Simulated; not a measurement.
# ClH2ISi (SMILES Cl[SiH2]I): energies and forces away from the minimum

An exercise on one series of results from a longer session: the logs are not shown, and one member is left open.

Computed with an electronic-structure code, Gaussian basis. Level: single points with forces in def2-TZVPP.

Levels: PBE-D4, r2SCAN-D4, PBE0-D4, wB97M-V, Hartree-Fock, MP2, CCSD, CCSD(T). Each coordinate is moved by a Gaussian draw of the width named (0.7 of it for atoms other than hydrogen): 0.06, 0.04, 0.02, 0.02 Å.

Correlated methods freeze the cores. Filled d shells of the heavier atoms are correlated. Core potentials replace the inner electrons past krypton, and spin-orbit coupling is left out.

2 further runs of the same task are left out: 2 set aside as unsound or not needed.

### Starting geometry

SMILES `Cl[SiH2]I`, 5 atoms, charge 0, spin multiplicity 1.

Atoms are counted from 1 here; the program's logs count them from 0.

Bond lengths: Cl1–Si2 1.989 Å, Si2–I3 2.429 Å, Si2–H4 1.457 Å, Si2–H5 1.480 Å. Angles: Cl1–Si2–I3 108.0°, Cl1–Si2–H4 110.8°, Cl1–Si2–H5 108.8°, I3–Si2–H4 109.1°, I3–Si2–H5 110.1°, H4–Si2–H5 109.9°.

Coordinates:

```
atom    x (Å)    y (Å)    z (Å)
 Cl1  -1.6621   0.4181  -0.9122
 Si2  -0.0268   0.0696   0.1651
  I3   1.4909  -1.2621  -1.1850
  H4  -0.3533  -0.6635   1.3806
  H5   0.6012   1.3642   0.5101
```

Set-up of the first run:

The input, pre/in.yaml:

```yaml
crystal:
  periodic: [false, false, false]
  atoms:
    - {symbol: Cl, position_ang: [-1.662100, 0.418100, -0.912200]}
    - {symbol: Si, position_ang: [-0.026800, 0.069600, 0.165100]}
    - {symbol: I, position_ang: [1.490900, -1.262100, -1.185000]}
    - {symbol: H, position_ang: [-0.353300, -0.663500, 1.380600]}
    - {symbol: H, position_ang: [0.601200, 1.364200, 0.510100]}
basis:
  gaussian: {orbitals: def2-SVP}
hamiltonian: {xc: pbe, dispersion: d4}
relax: {f_tol: 0.03, max_steps: 250}
```

No record of the launch command was kept for these runs.

Steps of the session up to this table: A first relaxation in a small basis; Finding the minimum; Reference energies at the minimum; Structure 1, width 0.06 Å; Structure 2, width 0.04 Å; Structure 3, width 0.02 Å; Structure 4, width 0.02 Å.

One table of the session follows, with a row left open; its other results are not shown here.

```
   method  RMS force component (eV/Å)  angle to CCSD(T) forces (°)  dipole (D)
   PBE-D4                       0.430                         15.8        0.62
r2SCAN-D4                       0.454                          3.7        0.67
  PBE0-D4                       0.436                          3.4        0.72
  wB97M-V                           ?                            ?           ?
  CCSD(T)                       0.503                    reference        0.68
```

Estimate the missing values for wB97M-V.

The run gave: RMS force component (eV/Å): 0.522; angle to CCSD(T) forces (°): 4.2; dipole (D): 0.70. In the column «RMS force component (eV/Å)» it is the highest.

Cost: 38 timed runs behind this (inputs of 5 atoms) took 0.6 s to 1.9 min of wall time each (median 1.5 s), on 4 threads (processor not recorded). For example: PBE-D4/def2-TZVPP (7 runs), 0.6 to 0.7 s each; PBE0-D4/def2-TZVPP (7 runs), 0.9 to 3.3 s each; r2SCAN-D4/def2-TZVPP (7 runs), 1 to 3.2 s each; wB97M-V/def2-TZVPP (7 runs), 2.1 to 2.4 s each; PBE0-D4/def2-TZVP relaxation, 5 s; CCSD(T)/def2-TZVPP (7 runs), 8 s to 1.9 min each. This isn't a like-for-like benchmark. The program was a development build.
